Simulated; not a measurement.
# Ti4W: further runs on a relaxed guess, part 3 of 4

This session takes a relaxed cell of Ti4W and sets out to compute bands, density of states and charges, tighten the relaxation, compute its phonons and repeat the electronic structure at other levels of theory.

DFT PBE, scalar-relativistic, plane waves, PAW. The steps go on from the part before.

### Step 6. Zone-centre modes

input.yaml

```yaml
crystal:
  lattice:
    - [2.2943577383, 1.3246480578, 4.622761578]
    - [-2.2943577383, 1.3246480578, 4.622761578]
    - [0.0, -2.6492961156, 4.6227615781]
  atoms:
    - { symbol: Ti, position: [0.8959624575, 0.8959624575, 0.8959624575] }
    - { symbol: Ti, position: [0.1040375425, 0.1040375425, 0.1040375425] }
    - { symbol: Ti, position: [0.3111885962, 0.3111885962, 0.3111885962] }
    - { symbol: Ti, position: [0.6888114038, 0.6888114038, 0.6888114038] }
    - { symbol: W, position: [0.5, 0.5, 0.5] }
basis:
  ecutwfc: 420
kpoints:
  mp_grid: { grid: [12, 12, 12] }
hamiltonian:
  xc: pbe
scf:
  occupations: { method: fermi_dirac, width: 0.15 }
output:
  eigenvalues: true
phonons:
  method: dfpt
  eigenvectors: true
```

Started as:

```console
> dft run input.yaml --threads 1 --pin off --max-ram 3072MiB --backend cpu --events-out ev --progress --plain --runs-dir out
```

Standard output:

```text
Warning: RAYON_NUM_THREADS=1 ignored (pool sized by the plan → 1); use --threads N
band count auto-derived: 39 (N_el = 62.0; filled up to band 31; 38 by the electrons, moments and atoms)
Engine: dft, aarch64-unknown-linux-gnu
Pseudopotentials: kind: paw
Pseudopotential: Ti, paw, valence charge 12, recommended cutoff 420 eV (normal), Ti.paw
Pseudopotential: W, paw, valence charge 14, recommended cutoff 420 eV (normal), W.paw
Functional definition: PBE
  parameter kappa = 0.804
  parameter beta = 0.06672455060314922
  exchange = pbe_x(kappa = kappa, mu = beta*pi^2/3)
  correlation = pbe_c(beta = beta)
Crystal: 5 atoms, lattice volume = 84.297 Å³
Basis set: ecut = 420 eV, 1641 PW (Γ), exchange–correlation on 72×72×72 points (8 copies of the dense FFT grid, shifted against one another)
Bands: 39, of which v1, the nominal top of the filled ones, is band 31 counted from 1 (30 counted from 0)
Symmetry: 12 space group operations
k-points: 476 of 1728 (irreducible under 2 space group operations, time reversal used)
Non-local potential: Ti, projectors of the file, l = 0: 3, l = 1: 2, l = 2: 3, l = 3: 1
Non-local potential: W, projectors of the file, l = 0: 3, l = 1: 2, l = 2: 2, l = 3: 1
PAW form: soft (Blöchl's): semilocal exchange-correlation on the pseudo side does not see the compensation charge
PAW one-centre angular grid: Ti, 590 points (default); XC on 64 Gauss nodes
PAW one-centre angular grid: W, 590 points (default); XC on 64 Gauss nodes
Initial density: superposition of atomic densities (neutral atoms: chi_scale 0, normalization atom), corrected by the library's trained network
Initial wavefunctions: pseudopotential atomic-orbital guess
Functional: x = pbe(κ = 0.804, μ = 0.2195149727645171), c = pbe(β = 0.06672455060314922)
SCF iter   1: F=—  HF=-20383.608626 eV  |F-HF|=—  |Δ(HF+E_count)|=         —  Δρ=8.74e-3  dr2=1.43e-1  ethr=1.77e-3  ⟨swp⟩=4.0  Hψ=67330  notcnv=0
preconditioner: auto → Kerker (q_TF=auto, 2.592 Å⁻¹)  [metal: Δε(μ)=0.000 eV  Ē_g=3.112 eV  σ=0.150 eV  W_gap=0.00  n_scr=20 (ndim 8)  ℏωp=19.0 eV  f_vac=0.000  D(μ)=8.24/eV (n_scr^D=96)]
SCF iter   2: F=—  HF=-20383.595780 eV  |F-HF|=—  |Δ(HF+E_count)|=   1.28e-2  Δρ=3.95e-3  dr2=2.54e-2  ethr=2.31e-4  ⟨swp⟩=1.0  Hψ=22372  notcnv=0
SCF iter   3: F=—  HF=-20383.592882 eV  |F-HF|=—  |Δ(HF+E_count)|=   2.90e-3  Δρ=7.89e-4  dr2=5.46e-4  ethr=4.09e-5  ⟨swp⟩=2.0  Hψ=22285  notcnv=0
SCF iter   4: F=—  HF=-20383.592808 eV  |F-HF|=—  |Δ(HF+E_count)|=   7.39e-5  Δρ=1.67e-4  dr2=2.37e-5  ethr=8.81e-7  ⟨swp⟩=2.0  Hψ=24130  notcnv=0
SCF iter   5: F=—  HF=-20383.592804 eV  |F-HF|=—  |Δ(HF+E_count)|=   3.66e-6  Δρ=3.73e-5  dr2=9.42e-7  ethr=3.82e-8  ⟨swp⟩=2.6  Hψ=32275  notcnv=0
SCF iter   6: F=—  HF=-20383.592804 eV  |F-HF|=—  |Δ(HF+E_count)|=   1.71e-7  Δρ=1.03e-5  dr2=8.93e-8  ethr=1.52e-9  ⟨swp⟩=2.5  Hψ=33600  notcnv=0
SCF iter   7: F=—  HF=-20383.592804 eV  |F-HF|=—  |Δ(HF+E_count)|=   5.59e-9  Δρ=2.10e-6  dr2=3.79e-9  ethr=1.44e-10  ⟨swp⟩=2.9  Hψ=34985  notcnv=0
SCF iter   8: F=—  HF=-20383.592804 eV  |F-HF|=—  |Δ(HF+E_count)|=  1.78e-10  Δρ=4.70e-7  dr2=1.86e-10  ethr=6.12e-12  ⟨swp⟩=2.2  Hψ=24942  notcnv=0
SCF iter   9: F=—  HF=-20383.592804 eV  |F-HF|=—  |Δ(HF+E_count)|=  7.28e-12  Δρ=1.26e-7  dr2=1.91e-11  ethr=1.00e-12  ⟨swp⟩=7.0  Hψ=83500  notcnv=0
SCF iter  10: F=-20383.592804 eV  HF=-20383.592804 eV  |F-HF|=0.00e0  |Δ(HF+E_count)|=  7.28e-12  Δρ=2.78e-8  dr2=9.00e-13  ethr=1.00e-12  ⟨swp⟩=5.0  Hψ=66409  notcnv=0
SCF 1 converged in 10 iterations: F = -20383.592804 eV  dr2 = 9.00e-13
DFPT response loops at Γ: preconditioner auto → Kerker (q_TF=auto, 2.592 Å⁻¹) (partly filled bands, converged f_vac=0.000); β = 1.00, the filter's whole step (`scf.mixing.beta` (0.50) is not read by the response loops under this deck's `scf.mixing.preconditioner`; to damp them name `kerker` or `kerker_dos`, under which they read `scf.mixing.beta`, and type it under 1.00, their step now; both keys bind the ground state too); Broyden in place of MSR1
the response loops of the zone centre start from zero, take more passes and end by a threshold: the memory limit or budget leaves too little room for the subspace of the ground state's own states beside the solves, or none could be made (phonons.method)
```

Run time: 25 min. Hardware: 1 thread of Arm Neoverse V2, shared host.

Time ran out before the run ended; nothing from it is used below.

### Step 7. The same geometry with r2SCAN

input.yaml

```yaml
crystal:
  lattice:
    - [2.2930759103, 1.3239079941, 4.6272768]
    - [-2.2930759103, 1.3239079941, 4.6272768]
    - [0.0, -2.6478159881, 4.6272768]
  atoms:
    - { symbol: Ti, position: [0.897199, 0.897199, 0.897199] }
    - { symbol: Ti, position: [0.102801, 0.102801, 0.102801] }
    - { symbol: Ti, position: [0.316248, 0.316248, 0.316248] }
    - { symbol: Ti, position: [0.683752, 0.683752, 0.683752] }
    - { symbol: W, position: [0.5, 0.5, 0.5] }
basis:
  ecutwfc: 500
kpoints:
  mp_grid: { grid: [12, 12, 12] }
  band_path:
    path:
      - [[0.0, 0.0, 0.0], [0.5, 0.5, 0.5], [0.77876089, 0.22123911, 0.5]]
      - [[0.5, -0.22123911, 0.22123911], [0.5, 0.0, 0.0], [0.0, 0.0, 0.0], [0.36061955, -0.36061955, 0.0]]
      - [[0.63938045, 0.0, 0.36061955], [0.5, 0.0, 0.5], [0.0, 0.0, 0.0]]
    npoints: 14
hamiltonian:
  xc: r2scan
scf:
  occupations: { method: gaussian, width: 0.1 }
  n_extra_bands: 12
output:
  forces: true
  stress: true
  eigenvalues: true
  populations: true
  dos: { projected: true, de: 0.02, nscf_kmesh: { grid: [15, 15, 15] } }
  bader: true
  write_density: true
  write_potential: true
  elf: true
  volumetric_format: npy
```

Started as:

```console
> dft run input.yaml --threads 1 --pin off --max-ram 3072MiB --backend cpu --events-out ev --progress --plain --runs-dir out
```

Standard output:

```text
Warning: RAYON_NUM_THREADS=1 ignored (pool sized by the plan → 1); use --threads N
scf.n_extra_bands = 12 over 31 filled bands (N_el = 62.0): the run solves 43 bands
[... 2 set-up lines as earlier in the session ...]
Pseudopotential: Ti, paw, valence charge 12, recommended cutoff 500 eV (meta_gga), Ti.paw
Pseudopotential: W, paw, valence charge 14, recommended cutoff 500 eV (meta_gga), W.paw
Functional definition: r2SCAN
  parameter k0 = 0.174
  parameter k1 = 0.065
  parameter a1 = 4.9479
  exchange = r2scan_x(k0 = k0, k1 = k1, a1 = a1)
  correlation = r2scan_c
Crystal: 5 atoms, lattice volume = 84.286 Å³
Basis set: ecut = 500 eV, 2159 PW (Γ), exchange–correlation on 160×160×160 points (64 copies of the dense FFT grid, shifted against one another)
Bands: 43, of which v1, the nominal top of the filled ones, is band 31 counted from 1 (30 counted from 0)
[... 2 set-up lines as earlier in the session ...]
k-points: 189 of 1728
[... 3 set-up lines as earlier in the session ...]
PAW frozen core: Ti, regenerated for the run's functional (the file was generated under x = pbe(κ = 0.804, μ = 0.2195149727645171), c = pbe(β = 0.06672455060314922))
PAW frozen core: W, regenerated for the run's functional (the file was generated under x = pbe(κ = 0.804, μ = 0.2195149727645171), c = pbe(β = 0.06672455060314922))
PAW one-centre angular grid: Ti, 590 points (default); XC on 160 Gauss nodes
PAW one-centre angular grid: W, 590 points (default); XC on 160 Gauss nodes
[... 2 set-up lines as earlier in the session ...]
Functional: x = r2scan, c = r2scan; τ floored in thin density (d = 2e-4 eV/Å³)
SCF iter   1: F=—  HF=-20414.608006 eV  |F-HF|=—  |Δ(HF+E_count)|=         —  Δρ=3.12e-2  dr2=1.69e0  dr2_τ=1.55e-1  ethr=1.77e-3  ⟨swp⟩=4.1  Hψ=27793  notcnv=0  defer=12
preconditioner: auto → Kerker (q_TF=auto, 2.592 Å⁻¹)  [metal: Δε(μ)=0.001 eV  Ē_g=4.089 eV  σ=0.100 eV  W_gap=0.00  n_scr=20 (ndim 8)  ℏωp=19.0 eV  f_vac=0.000  D(μ)=5.59/eV (n_scr^D=58)]
SCF iter   2: F=—  HF=-20414.554677 eV  |F-HF|=—  |Δ(HF+E_count)|=   5.33e-2  Δρ=1.31e-2  dr2=2.75e-1  dr2_τ=9.75e-2  ethr=1.77e-3  ⟨swp⟩=2.1  Hψ=12398  notcnv=0  defer=1070
SCF iter   3: F=—  HF=-20414.553506 eV  |F-HF|=—  |Δ(HF+E_count)|=   1.17e-3  Δρ=5.51e-3  dr2=3.71e-2  dr2_τ=1.74e-3  ethr=4.44e-4  ⟨swp⟩=2.0  Hψ=10096  notcnv=0  defer=1070
SCF iter   4: F=—  HF=-20414.553928 eV  |F-HF|=—  |Δ(HF+E_count)|=   4.21e-4  Δρ=3.31e-3  dr2=8.62e-3  dr2_τ=7.33e-4  ethr=5.98e-5  ⟨swp⟩=2.0  Hψ=8964  notcnv=0  defer=1070
SCF iter   5: F=—  HF=-20414.555740 eV  |F-HF|=—  |Δ(HF+E_count)|=   1.81e-3  Δρ=1.02e-3  dr2=1.11e-3  dr2_τ=6.38e-5  ethr=1.39e-5  ⟨swp⟩=2.0  Hψ=8871  notcnv=0  defer=1070
SCF iter   6: F=—  HF=-20414.555795 eV  |F-HF|=—  |Δ(HF+E_count)|=   5.54e-5  Δρ=2.28e-4  dr2=5.26e-5  dr2_τ=3.62e-6  ethr=1.79e-6  ⟨swp⟩=2.0  Hψ=8552  notcnv=0  defer=1070
SCF iter   7: F=—  HF=-20414.555807 eV  |F-HF|=—  |Δ(HF+E_count)|=   1.21e-5  Δρ=8.73e-5  dr2=1.33e-5  dr2_τ=3.32e-7  ethr=8.48e-8  ⟨swp⟩=2.0  Hψ=10098  notcnv=0  defer=1070
SCF iter   8: F=—  HF=-20414.555807 eV  |F-HF|=—  |Δ(HF+E_count)|=   1.81e-7  Δρ=1.22e-5  dr2=1.24e-7  dr2_τ=7.00e-9  ethr=2.14e-8  ⟨swp⟩=2.0  Hψ=8787  notcnv=0  defer=1070
SCF iter   9: F=-20414.555807 eV  HF=-20414.555807 eV  |F-HF|=1.62e-9  |Δ(HF+E_count)|=   4.34e-8  Δρ=2.42e-6  dr2=6.61e-9  dr2_τ=4.17e-10  ethr=1.61e-10  ⟨swp⟩=13.3  Hψ=48665  notcnv=0
SCF 1 converged in 9 iterations: F = -20414.555807 eV  dr2 = 6.61e-9
NSCF: frozen V_eff on 101 k-points
NSCF: frozen V_eff on 344 k-points
SCF converged after 9 iterations
Free energy (F): -20414.555807 eV
Harris-Foulkes:  -20414.555807 eV  (|F-HF|=1.62e-9)
Internal energy: -20414.524881 eV  (E = F + TS)
E sigma→0 (E₀):  -20414.540344 eV
Entropy (-TS):   -0.030926 eV (-6.185 meV/atom)
Fermi energy:    14.780912 eV
--- Per-component energies (eV) ---
  E_band       = -784.160774
  E_kinetic    = 1542.290886
  E_local      = -3874.016945  (includes V_loc(G=0)·N_el)
  E_nonlocal   = 32.659712
  E_hartree    = 1555.222628
  E_xc         = -620.399091
  E_vxc        = -791.396384  (∫ρ·V_xc dr)
  E_paw        = -12820.744932  (= ΣΔE_a)
  E_vpaw       = -854.512022  (= ΣTr[D̂ρ^β])
  E_aug_tail   = 0.000308  (compensation charges beyond the density's cutoff)
  E_vtau       = 50.367919  (kinetic-family band-sum trace: ∫τ·v_τ [+ j·A + Jᵃ·Aᵃ] dr)
  E_ewald      = -6227.935669
  E_core_change = -1.601777  (= ΣΔE_core)
  E_smearing   = -0.030926  (= −TS)
  E_closure    = -0.000000  (closes the sum)
  Σ components = -20414.555807   (vs F -20414.555807, Δ=0.00e0)
--- Forces (eV/Å), atoms counted from 1 ---
  atom   1  Ti     0.00000000    -0.00000000    -0.05402403
  atom   2  Ti     0.00000000     0.00000000     0.05402403
  atom   3  Ti     0.00000000     0.00000000     0.16242746
  atom   4  Ti     0.00000000    -0.00000000    -0.16242746
  atom   5  W     -0.00000000     0.00000000     0.00000000
  max |Σ_I F_I| component: 2.78e-17 eV/Å
--- Stress (GPa, compression-positive) ---
       -0.942870       0.000000       0.000000
       -0.000000      -0.942870      -0.000000
        0.000000      -0.000000      -2.181815
  P = ⅓ Tr σ = -1.3559 GPa (-13.559 kbar)
--- Band table (eV; the first three rows and the last of 189) ---
  k-point 0: bands = ["-59.7066", "-44.0453", "-43.9670", "-43.9240", "-43.8075", "-23.4702", "-23.3988", "-23.3988", "-19.3726", "-19.3726", "-19.3517", "-19.2046", "-19.2046", "-19.1923", "-19.1898", "-19.1898", "-19.0338", "-18.9387", "-18.8478", "-18.8478", "7.9382", "12.8912", "12.8912", "13.3538", "13.4843", "13.4843", "13.6016", "13.6016", "13.8047", "13.8047", "14.0822", "14.0893", "16.0648", "16.0953", "16.0953", "16.1139", "17.2965", "17.2965", "17.8874", "17.8874", "18.3435", "18.3435", "18.3781"]
  k-point 1: bands = ["-59.7066", "-44.0432", "-43.9673", "-43.9235", "-43.8099", "-23.4702", "-23.3992", "-23.3986", "-19.3811", "-19.3793", "-19.3514", "-19.2198", "-19.2176", "-19.1917", "-19.1678", "-19.1568", "-19.0340", "-18.9409", "-18.8582", "-18.8477", "8.0340", "12.7918", "12.9311", "13.1978", "13.4065", "13.4393", "13.5023", "13.6281", "13.8313", "13.9334", "14.1655", "14.3158", "15.9631", "16.0682", "16.1256", "16.2950", "17.1500", "17.1843", "17.8879", "17.9714", "18.2992", "18.3098", "18.3517"]
  k-point 2: bands = ["-59.7066", "-44.0373", "-43.9684", "-43.9221", "-43.8165", "-23.4703", "-23.4004", "-23.3980", "-19.4030", "-19.4027", "-19.3352", "-19.2381", "-19.2241", "-19.1699", "-19.1382", "-19.1226", "-19.0330", "-18.9473", "-18.8853", "-18.8473", "8.3159", "12.5387", "12.9318", "13.0434", "13.1733", "13.3033", "13.5541", "13.7051", "13.9067", "14.1653", "14.3100", "14.6387", "15.9173", "15.9865", "16.1910", "16.5538", "16.8775", "16.8864", "17.9155", "18.0597", "18.1746", "18.1968", "18.3216"]
  k-point 188: bands = ["-59.7066", "-44.0164", "-43.9914", "-43.9332", "-43.8035", "-23.4541", "-23.3998", "-23.3998", "-19.3572", "-19.3572", "-19.2939", "-19.2939", "-19.2832", "-19.1718", "-19.1138", "-19.1138", "-19.1037", "-18.9844", "-18.8469", "-18.8469", "9.6799", "10.4871", "12.0083", "12.0083", "13.0976", "13.6196", "13.6288", "13.6288", "14.3096", "14.3096", "14.4459", "14.4459", "15.5443", "15.5443", "17.3379", "17.3379", "17.4109", "17.7164", "17.7164", "17.9182", "18.4219", "18.4219", "18.6910"]
--- Löwdin populations: 5 sites ---
  site symbol       q [e]
     0     Ti     11.7173
     1     Ti     11.7173
     2     Ti     11.7997
     3     Ti     11.7997
     4      W     14.3216
  spilling = 0.010392 (of n_electrons = 62.000000)
--- Bader charges: 5 sites ---
  site symbol  charge [e]  shift [e]
     0     Ti      0.8541     0.0029
     1     Ti      0.8540     0.0029
     2     Ti      0.4662     0.0001
     3     Ti      0.4661     0.0001
     4      W     -2.6403     0.0061
  estimated error of the sums over rays = 7.8e-4 e
```

Run time: 4.3 min. Hardware: 1 thread of Arm Neoverse V2, shared host; peak memory 1.3 GiB.

Site by site:

| atom | Löwdin electrons | Bader charge (e) | Bader volume (Å³) |
| --- | --- | --- | --- |
| Ti1 | 11.72 | +0.85 | 12.8 |
| Ti2 | 11.72 | +0.85 | 12.8 |
| Ti3 | 11.80 | +0.47 | 14.2 |
| Ti4 | 11.80 | +0.47 | 14.2 |
| W5 | 14.32 | -2.64 | 30.2 |

The Löwdin counts miss 0.64 of the 62 electrons, which the atomic orbitals do not span, so they are no charges.

From bands.tsv, the levels nearest the Fermi level at the path's corners, in eV from the Fermi level:

```tsv
point	band 28	band 29	band 30	band 31	band 32	band 33	band 34	band 35
Γ	-1.18	-0.98	-0.98	-0.70	-0.69	1.28	1.31	1.31
T	-1.15	-0.47	-0.47	-0.34	-0.34	0.76	0.76	2.56
H2	-0.56	-0.39	-0.10	-0.09	0.05	0.32	0.78	1.14
H0	-0.56	-0.39	-0.10	-0.09	0.05	0.32	0.78	1.14
L	-0.85	-0.74	-0.28	-0.25	0.09	0.42	0.97	1.19
Γ	-1.18	-0.98	-0.98	-0.70	-0.69	1.28	1.31	1.31
S0	-0.64	-0.50	-0.28	0.04	0.17	0.46	0.67	0.84
S2	-0.64	-0.50	-0.28	0.04	0.17	0.46	0.67	0.84
F	-0.85	-0.57	-0.25	-0.03	0.14	0.67	1.17	1.58
Γ	-1.18	-0.98	-0.98	-0.70	-0.69	1.28	1.31	1.31
```

States per cell in windows of 1 eV, from dos.tsv and pdos.tsv (zero at the Fermi level):

```
from  to  total  Ti 4s  Ti 3d  W 5d
  -6  -5   0.55   0.35   0.02  0.00
  -5  -4   0.96   0.49   0.10  0.03
  -4  -3   1.69   0.71   0.48  0.25
  -3  -2   5.33   0.92   2.55  1.53
  -2  -1   4.60   0.21   2.44  1.72
  -1   0   8.74   0.35   6.08  1.76
   0   1   5.68   0.25   4.54  0.31
   1   2   4.05   0.06   3.72  0.16
```

The solved bands begin to run out at 3.4 eV, so nothing above is shown.

Below -6 eV lie 40 or so more states.

The maps below are laid out on this run's own conventional cell (a, b, c = 4.586, 4.586, 13.882 Å).

Density in a lattice plane of the grid's cell (edges 4.59 and 13.88 Å, at 0.000 of the third edge), which holds Ti and W.

Ten even steps from ' ' (0.15 e/Å³) to '@' (10.05 e/Å³):
```
..              
@@--          --
::              
                
                
@@--          --
++..          ..
                
::              
--==          ==
::              
                
++..          ..
@@--          --
                
                
::              
@@--          --
..              
                
```
Columns run along the first of these edges and rows up along the second, over one cell in 8 and 20 even steps from the bottom left corner. Atoms in the plane (fractional): Ti at (0.00, 0.90), Ti at (0.00, 0.10), Ti at (0.00, 0.32), Ti at (0.00, 0.68), W at (0.00, 0.50).

ELF in the same plane.

Values, 12 rows by 6 columns:
```
0.24 0.38 0.50 0.55 0.50 0.38
0.26 0.15 0.50 0.35 0.50 0.15
0.31 0.13 0.50 0.34 0.50 0.13
0.20 0.40 0.49 0.39 0.49 0.40
0.39 0.39 0.51 0.16 0.51 0.39
0.00 0.62 0.50 0.36 0.50 0.62
0.39 0.39 0.51 0.16 0.51 0.39
0.20 0.40 0.49 0.39 0.49 0.40
0.31 0.13 0.50 0.34 0.50 0.13
0.26 0.15 0.50 0.35 0.50 0.15
0.24 0.38 0.50 0.55 0.50 0.38
0.19 0.57 0.49 0.11 0.49 0.57
```
Columns run along the first of these edges and rows up along the second, over one cell in 6 and 12 even steps from the bottom left corner. Atoms in the plane (fractional): Ti at (0.00, 0.90), Ti at (0.00, 0.10), Ti at (0.00, 0.32), Ti at (0.00, 0.68), W at (0.00, 0.50).

Both are smooth fields of the valence electrons: close to the nuclei they are not physical.

The highest ELF values outside the cores: 0.66 between the atoms, 1.8 Å from Ti.

[end of part 3 of 4]
